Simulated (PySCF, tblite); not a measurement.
# C₈H₁₃NO: deprotonation, part 4 of 4

tblite 0.8.0 and PySCF 2.14.0. Atoms count from 0.

## (17) Geometry optimisation with GFN2-xTB

This step treats C8H12NO−, `CC(=O)N[C@@]12[CH-]CC[C@@H]1C2`.

What the job is given:

```
{"job": {"kind": "relax", "xc": "GFN2-xTB", "basis": "xTB"}, "charge": -1, "multiplicity": 1}
C      3.243700     1.411800     0.119900
C      1.817400     1.010200    -0.310000
O      1.295300     1.390100    -1.284900
N      1.252100     0.143600     0.561900
C     -0.081700    -0.361100     0.450300
C     -1.218100     0.516200     0.952200
C     -2.461200     0.006000     0.237500
C     -1.957800    -0.568300    -1.081600
C     -0.546500    -1.043500    -0.814600
C     -0.322600    -1.843600     0.437900
H      3.638200     2.062900    -0.645400
H      3.855600     0.537000     0.242900
H      3.178600     1.959100     1.086400
H      1.763400    -0.130200     1.410300
H     -1.005500     1.565600     0.669500
H     -2.941500    -0.778900     0.865400
H     -3.192600     0.798100     0.102900
H     -1.941900     0.190200    -1.852800
H     -2.613800    -1.378700    -1.432600
H      0.111000    -1.169200    -1.649300
H     -1.158300    -2.230200     0.985400
H      0.558600    -2.469700     0.444300
```

The log of the run:

```text
step      E/eV     max force
  0    -825.54152    4.376
  1    -825.59821    4.526
  2    -825.77331    1.102
  3    -825.80857    0.703
  4    -825.82393    0.432
  5    -825.83252    0.161
  6    -825.83427    0.110
  7    -825.83841    0.109
  8    -825.84026    0.117
  9    -825.84275    0.136
 10    -825.84474    0.101
 11    -825.84687    0.096
 12    -825.84876    0.104
 13    -825.85072    0.121
 14    -825.85273    0.113
 15    -825.85489    0.119
 16    -825.85716    0.110
 17    -825.85956    0.125
 18    -825.86202    0.125
 19    -825.86454    0.130
 20    -825.86703    0.110
 21    -825.86927    0.109
 22    -825.87113    0.101
 23    -825.87275    0.103
 24    -825.87439    0.113
 25    -825.87616    0.105
 26    -825.87781    0.100
 27    -825.87915    0.084
 28    -825.88043    0.085
 29    -825.88196    0.098
 30    -825.88377    0.117
 31    -825.88585    0.125
 32    -825.88804    0.135
 33    -825.89041    0.123
 34    -825.89288    0.221
 35    -825.89554    0.186
 36    -825.89803    0.143
 37    -825.90057    0.109
 38    -825.90198    0.099
 39    -825.90390    0.100
 40    -825.90566    0.086
 41    -825.90689    0.098
 42    -825.90757    0.093
 43    -825.90825    0.074
 44    -825.90914    0.098
 45    -825.91003    0.108
 46    -825.91092    0.085
 47    -825.91177    0.080
 48    -825.91281    0.079
 49    -825.91424    0.071
 50    -825.91583    0.085
 51    -825.91709    0.133
 52    -825.91690    0.327
 53    -825.91934    0.082
 54    -825.92065    0.073
 55    -825.92453    0.084
 56    -825.92729    0.153
 57    -825.92989    0.408
 58    -825.93363    0.208
 59    -825.93773    0.196
 60    -825.94051    0.109
 61    -825.94151    0.381
 62    -825.94536    0.099
 63    -825.94815    0.121
 64    -825.95233    0.087
 65    -825.95364    0.082
 66    -825.95506    0.091
 67    -825.95625    0.108
 68    -825.95782    0.108
 69    -825.95948    0.204
 70    -825.96109    0.130
 71    -825.96268    0.144
 72    -825.96446    0.141
 73    -825.96585    0.112
 74    -825.96686    0.116
 75    -825.96760    0.089
 76    -825.96832    0.102
 77    -825.96912    0.074
 78    -825.96987    0.143
 79    -825.97071    0.090
 80    -825.97168    0.093
 81    -825.97362    0.088
 82    -825.97488    0.079
 83    -825.97665    0.121
 84    -825.97787    0.084
 85    -825.97891    0.200
 86    -825.98012    0.079
 87    -825.98146    0.080
 88    -825.98337    0.104
 89    -825.98434    0.083
 90    -825.98594    0.095
 91    -825.98686    0.079
 92    -825.98744    0.102
 93    -825.98798    0.060
 94    -825.98851    0.054
 95    -825.98904    0.058
 96    -825.98970    0.070
 97    -825.99031    0.067
 98    -825.99076    0.044
 99    -825.99107    0.049
100    -825.99138    0.038
101    -825.99179    0.064
102    -825.99224    0.053
103    -825.99261    0.052
104    -825.99289    0.037
105    -825.99312    0.029
106    -825.99339    0.027
107    -825.99355    0.026
108    -825.99370    0.027
109    -825.99385    0.028
110    -825.99405    0.032
111    -825.99426    0.034
112    -825.99449    0.038
113    -825.99476    0.033
114    -825.99507    0.040
115    -825.99538    0.039
116    -825.99564    0.037
117    -825.99593    0.036
118    -825.99628    0.034
119    -825.99685    0.038
120    -825.99725    0.053
121    -825.99773    0.050
122    -825.99819    0.049
123    -825.99860    0.063
124    -825.99875    0.079
125    -825.99907    0.030
126    -825.99920    0.037
127    -825.99936    0.031
128    -825.99952    0.029
129    -825.99970    0.024
130    -825.99981    0.027
131    -825.99989    0.032
132    -825.99999    0.037
133    -826.00009    0.040
134    -826.00028    0.032
135    -826.00052    0.030
136    -826.00073    0.027
137    -826.00087    0.034
138    -826.00109    0.042
139    -826.00132    0.033
140    -826.00155    0.040
141    -826.00145    0.096
142    -826.00196    0.040
143    -826.00216    0.032
144    -826.00250    0.035
145    -826.00278    0.034
146    -826.00305    0.060
147    -826.00354    0.042
148    -826.00408    0.048
149    -826.00465    0.056
150    -826.00530    0.071
151    -826.00349    0.218
152    -826.00618    0.065
153    -826.00661    0.059
154    -826.00752    0.095
155    -826.00794    0.039
156    -826.00820    0.037
157    -826.00865    0.034
158    -826.00882    0.031
159    -826.00903    0.027
160    -826.00915    0.024
161    -826.00924    0.013
162    -826.00927    0.011
163    -826.00928    0.012
164    -826.00930    0.011
165    -826.00932    0.013
166    -826.00934    0.013
167    -826.00936    0.013
168    -826.00939    0.010
```

Step by step: (not every step is listed)

```tsv
step	energy from step 0 (eV)	largest force (eV/Å)
0	0.0000	4.3760
1	-0.0567	4.5264
2	-0.2318	1.1018
3	-0.2671	0.7031
4	-0.2824	0.4322
5	-0.2910	0.1606
6	-0.2927	0.1101
7	-0.2969	0.1086
8	-0.2987	0.1172
23	-0.3312	0.1033
38	-0.3605	0.0992
53	-0.3778	0.0815
68	-0.4163	0.1080
83	-0.4351	0.1213
98	-0.4492	0.0441
113	-0.4532	0.0334
128	-0.4580	0.0291
143	-0.4606	0.0320
158	-0.4673	0.0313
163	-0.4678	0.0121
164	-0.4678	0.0106
165	-0.4678	0.0128
166	-0.4678	0.0131
167	-0.4678	0.0132
168	-0.4679	0.0097
```

Distances of close pairs at the start and the end, largest changes first:

```tsv
bond	before (Å)	after (Å)	change (Å)
C1–O2	1.169	1.224	+0.054
C6–C7	1.524	1.563	+0.039
C0–H12	1.113	1.088	-0.024
C1–N3	1.353	1.331	-0.022
C5–H14	1.107	1.128	+0.021
C4–C8	1.511	1.530	+0.020
N3–H13	1.028	1.010	-0.018
C7–H17	1.082	1.098	+0.016
```

The next job starts from the end point, and lists it.

## (18) Vibrational analysis with GFN2-xTB

What the job is given:

```
{"job": {"kind": "ir", "xc": "GFN2-xTB", "basis": "xTB"}, "charge": -1, "multiplicity": 1}
C      3.322236     1.348895     0.230740
C      2.250815     0.356150    -0.250485
O      2.494224    -0.430511    -1.155703
N      1.108198     0.478571     0.421827
C     -0.145716    -0.219599     0.307868
C     -1.210087     0.291543     1.241907
C     -2.486612    -0.224658     0.563383
C     -2.209791    -0.447512    -0.958441
C     -0.720921    -0.666048    -1.038262
C     -0.136121    -1.671628    -0.075973
H      4.242121     1.180271    -0.323364
H      3.512007     1.208658     1.293392
H      2.987000     2.370931     0.064264
H      1.051062     1.190637     1.136036
H     -1.195032     1.413008     1.119452
H     -2.773910    -1.195659     0.994576
H     -3.344220     0.443546     0.713649
H     -2.481026     0.442284    -1.541247
H     -2.791969    -1.292391    -1.348628
H     -0.210852    -0.500228    -1.978561
H     -0.800985    -2.351617     0.438278
H      0.811953    -2.107389    -0.359300
```

The log of the run:

```text
mode    cm-1     km/mol
  1      34.5     15.48
  2      76.0      2.17
  3      89.3      1.13
  4     132.1     13.64
  5     221.2      3.03
  6     235.2     10.09
  7     300.8      2.01
  8     319.4      0.49
  9     401.5      2.92
 10     447.8      9.75
 11     516.8     53.00
 12     543.8     30.43
 13     592.9      0.20
 14     610.4     13.95
 15     654.7      1.34
 16     763.2      5.52
 17     795.4     39.88
 18     824.8     39.29
 19     853.3     20.11
 20     885.8     17.32
 21     902.7      0.72
 22     928.7     35.32
 23     936.8     54.72
 24     950.9     11.27
 25     986.0     21.42
 26     993.5      3.60
 27    1002.2      6.70
 28    1030.0      0.67
 29    1040.1      2.77
 30    1087.5     22.68
 31    1122.0      5.03
 32    1160.0      5.54
 33    1175.8      0.84
 34    1181.7      3.97
 35    1216.4     10.30
 36    1272.6      2.37
 37    1277.1     22.54
 38    1293.9     36.09
 39    1333.7      1.18
 40    1358.1     10.70
 41    1369.9     50.71
 42    1416.4    206.26
 43    1451.2     15.85
 44    1478.6      2.55
 45    1489.7      2.45
 46    1500.0      9.21
 47    1529.7     16.36
 48    1735.5    581.50
 49    2513.2    559.31
 50    2825.1     90.85
 51    2864.6    244.29
 52    2888.6    116.73
 53    2905.4    266.39
 54    3012.0     43.90
 55    3014.6     27.92
 56    3023.7     65.55
 57    3044.8     33.53
 58    3052.7     93.67
 59    3068.8     61.28
 60    3418.5      9.16
ZPE 473.433  H(298)-E 502.548  G(298)-E 381.927 kJ/mol  S 404.56 J/(mol K)
```

The strongest bands and the atoms that carry them (share of the mass-weighted mode):

```tsv
cm⁻¹	km/mol	atoms
1416	206.3	N3 41 %, H13 25 %, C1 21 %
1736	581.5	C1 66 %, O2 26 %
2513	559.3	H14 93 %
2825	90.8	H15 74 %, H16 11 %
2865	244.3	H18 61 %, H17 23 %
2889	116.7	H16 44 %, H17 31 %, H18 13 %
2905	266.4	H17 37 %, H16 37 %, H18 15 %
3053	93.7	H20 86 %
```

## (19) Single point (C8H12NO−, CC(=O)N[C@@]12[CH-]CC[C@@H]1C2): M06-2X/ma-def2-SVP

Geometry: GFN2-xTB.

Settings changed since step 18:

```diff
@@ -1,2 +1,2 @@
-{"job": {"kind": "ir", "xc": "GFN2-xTB", "basis": "xTB"}, "charge": -1, "multiplicity": 1}
+{"job": {"kind": "sp", "xc": "M06-2X", "basis": "ma-def2-SVP", "grid": 3}, "charge": -1, "multiplicity": 1}
 C      3.322236     1.348895     0.230740
```

The log of the run:

```text
coarse grid: 81408 points
cycle   1  E = -441.2814842606  dE =  2.128e+00  |g| = 8.910e-01  |ddm| = 1.004e+01
cycle   2  E = -441.0324678280  dE =  2.490e-01  |g| = 1.421e+00  |ddm| = 1.475e+02
cycle   3  E = -441.4776327890  dE = -4.452e-01  |g| = 1.146e-01  |ddm| = 1.351e+02
cycle   4  E = -441.4802768783  dE = -2.644e-03  |g| = 5.993e-02  |ddm| = 3.405e+00
cycle   5  E = -441.4811327874  dE = -8.559e-04  |g| = 1.210e-02  |ddm| = 1.925e+00
cycle   6  E = -441.4811775129  dE = -4.473e-05  |g| = 6.029e-03  |ddm| = 9.161e-01
cycle   7  E = -441.4811909510  dE = -1.344e-05  |g| = 1.483e-03  |ddm| = 5.039e-01
cycle   8  E = -441.4811926197  dE = -1.669e-06  |g| = 7.048e-04  |ddm| = 2.391e-01
final grid: 258624 points
cycle   9  E = -441.4804355432  dE = -5.753e-06  |g| = 2.107e-03  |ddm| = 1.151e-01
cycle  10  E = -441.4804354067  dE =  1.365e-07  |g| = 2.420e-03  |ddm| = 7.544e-02
cycle  11  E = -441.4804367989  dE = -1.392e-06  |g| = 2.777e-04  |ddm| = 3.349e-02
cycle  12  E = -441.4804368176  dE = -1.871e-08  |g| = 1.359e-04  |ddm| = 7.694e-03
cycle  13  E = -441.4804368240  dE = -6.409e-09  |g| = 5.092e-05  |ddm| = 7.582e-03
converged SCF energy = -441.4804368240
```

Wall time 45 s (1 thread of Intel Xeon Platinum 8559C, shared host); peak memory 0.79 GiB.

## (20) Deprotonation: M06-2X/ma-def2-SVP

This step combines the energies above: geometries from GFN2-xTB, zero-point and thermal terms from GFN2-xTB.

What the job is given:

```
{"job": {"kind": "ac", "level": {"xc": "M06-2X", "basis": "ma-def2-SVP", "grid": 3}}, "charge": 0, "multiplicity": 1}
C      3.227484     1.417923     0.125176
C      1.828126     1.001516    -0.287016
O      1.277865     1.397711    -1.288135
N      1.254578     0.128931     0.582494
C     -0.078471    -0.357229     0.438927
C     -1.207079     0.517954     0.960929
C     -2.461613     0.000146     0.248467
C     -1.969252    -0.577330    -1.086589
C     -0.555552    -1.036628    -0.813357
C     -0.313238    -1.840966     0.432597
H      3.645104     2.066834    -0.638516
H      3.864077     0.543678     0.243010
H      3.189791     1.956725     1.069764
H      1.755969    -0.128245     1.419218
H     -1.302698     0.475488     2.047432
H     -0.998046     1.548643     0.668988
H     -2.935123    -0.780785     0.844398
H     -3.193819     0.791927     0.099874
H     -1.938328     0.201650    -1.849351
H     -2.611705    -1.384544    -1.441000
H      0.101639    -1.172089    -1.658129
H     -1.150805    -2.242724     0.980315
H      0.561592    -2.474617     0.445045
```

Output (the driver's rows laid out field by field):

```text
deprotonation site by site, M06-2X/ma-def2-SVP // GFN2-xTB

row 1
  formula                 C8H12NO
  charge                  -1
  multiplicity            1
  smiles                  C/C([O-])=N/[C@@]12CCC[C@@H]1C2
  kept                    yes
  pieces                  1
  point_group             C1
  atom                    3
  element                 N
  electronic              1541.5
  enthalpy                1511.11
  free_energy             1481.03
  share_gas               1.0

row 2
  formula                 C8H12NO
  charge                  -1
  multiplicity            1
  smiles                  C=C([O-])N[C@@]12CCC[C@@H]1C2
  kept                    yes
  pieces                  1
  point_group             C1
  atom                    0
  element                 C
  electronic              1595.74
  enthalpy                1562.82
  free_energy             1533.67
  share_gas               5.996e-10

row 3
  formula                 C8H12NO
  charge                  -1
  multiplicity            1
  smiles                  CC(=O)N[C@@]12CCC[C-]1C2
  kept                    yes
  pieces                  1
  point_group             C1
  atom                    8
  element                 C
  electronic              1694.0
  enthalpy                1659.4
  free_energy             1627.56
  share_gas               2.133e-26

row 4
  formula                 C8H12NO
  charge                  -1
  multiplicity            1
  smiles                  CC(=O)N[C@]12[CH-][C@H]1CCC2
  kept                    yes
  pieces                  1
  point_group             C1
  atom                    9
  element                 C
  electronic              1711.76
  enthalpy                1675.36
  free_energy             1643.93
  share_gas               2.892e-29

row 5
  formula                 C8H12NO
  charge                  -1
  multiplicity            1
  smiles                  CC(=O)N[C@@]12[CH-]CC[C@@H]1C2
  kept                    yes
  pieces                  1
  point_group             C1
  atom                    5
  element                 C
  electronic              1719.84
  enthalpy                1682.46
  free_energy             1650.77
  share_gas               1.832e-30
```

It took 5 min on 1 thread of Intel Xeon Platinum 8559C, shared host; peak memory 0.79 GiB.

Energy needed to remove a proton (kJ/mol, gas phase, 298 K for the thermal columns):

```tsv
site	product	electronic	enthalpy	free energy
N3	C/C([O-])=N/[C@@]12CCC[C@@H]1C2	1541.5	1511.1	1481.0
C0	C=C([O-])N[C@@]12CCC[C@@H]1C2	1595.7	1562.8	1533.7
C8	CC(=O)N[C@@]12CCC[C-]1C2	1694.0	1659.4	1627.6
C9	CC(=O)N[C@]12[CH-][C@H]1CCC2	1711.8	1675.4	1643.9
C5	CC(=O)N[C@@]12[CH-]CC[C@@H]1C2	1719.8	1682.5	1650.8
```

## (21) Summary of results

The summary covers parts 1 to 4.

```
                                    quantity                  value
   strongest single infrared mode (GFN2-xTB)  1760 cm⁻¹, 437 km/mol
                zero-point energy (GFN2-xTB)         123.5 kcal/mol
ΔH of deprotonation, N3 (M06-2X/ma-def2-SVP)          1511.1 kJ/mol
ΔH of deprotonation, C0 (M06-2X/ma-def2-SVP)          1562.8 kJ/mol
ΔH of deprotonation, C8 (M06-2X/ma-def2-SVP)          1659.4 kJ/mol
ΔH of deprotonation, C9 (M06-2X/ma-def2-SVP)          1675.4 kJ/mol
ΔH of deprotonation, C5 (M06-2X/ma-def2-SVP)          1682.5 kJ/mol
```

What this shows: All 63 modes are real, so the xTB geometry is a minimum. The strongest single mode, at 1760 cm⁻¹, moves mainly C1 and O2. GFN2-xTB is a fitted tight-binding method: band positions and strengths are rough. Its intensities can rank the bands wrongly. At M06-2X/ma-def2-SVP the ΔH of deprotonation runs from 1511.1 kJ/mol (N3) to 1682.5 kJ/mol (C5).
